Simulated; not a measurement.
# AuCl3: the cost of one run

Computed with an electronic-structure code (DFT PBE+U (U_eff = 4 eV on Au d), plane waves, PAW, no spin–orbit coupling unless a run says so, unless a step's input says otherwise).

## Step 1: The system as given

It takes space group Pm-3m (No. 221, cubic). Conventional cell: a = 5.355 Å, b = 5.355 Å, c = 5.355 Å, α = 90.00°, β = 90.00°, γ = 90.00°. Au (site symmetry m-3m) has 6 Cl at 2.68 Å in its first shell of neighbours. Cl (site symmetry 4/mmm) is surrounded by 2 Au at 2.68 Å.

Coordinates:

```
CELL_PARAMETERS angstrom
5.35523 0.00000 0.00000
0.00000 5.35523 0.00000
0.00000 0.00000 5.35523
ATOMIC_POSITIONS crystal
Au 0.00000 0.00000 0.00000
Cl 0.50000 0.00000 0.00000
Cl 0.00000 0.00000 0.50000
Cl 0.00000 0.50000 0.00000
```

Magnetic order typed: ferromagnetic.

## Step 2: From atoms, symmetry kept, no search

input.yaml reads:

```yaml
crystal:
  lattice:
    - [5.35523281, 0.0, 0.0]
    - [0.0, 5.35523281, 0.0]
    - [0.0, 0.0, 5.35523281]
  atoms:
    - { symbol: Au, position: [0.0, 0.0, 0.0], spin: 2.0 }
    - { symbol: Cl, position: [0.5, 0.0, 0.0] }
    - { symbol: Cl, position: [0.0, 0.0, 0.5] }
    - { symbol: Cl, position: [0.0, 0.5, 0.0] }
basis:
  ecutwfc: 420
  ecutrho_ratio: 4
kpoints:
  mp_grid: { grid: [4, 4, 4] }
hamiltonian:
  xc: pbe
  hubbard: { sites: [{ site: 0, l: d, u_eff: 4.0 }] }
scf:
  occupations: { method: gaussian, width: 0.05 }
  lower_state_search: "off"
  max_iter: 150
output:
  forces: true
  stress: true
  eigenvalues: true
  populations: true
  hubbard: { sites: [{ site: 0, l: d }] }
magnetization:
  spin_polarized: true
```

On the command line:

```
> dft run input.yaml --threads 2 --pin off --max-ram 3072MiB --backend cpu --events-out ev --progress --plain --runs-dir out
```

What time and memory should one allow on 2 threads of Arm Neoverse V1, shared host?

About 5.3 s, with a peak of 0.42 GiB.
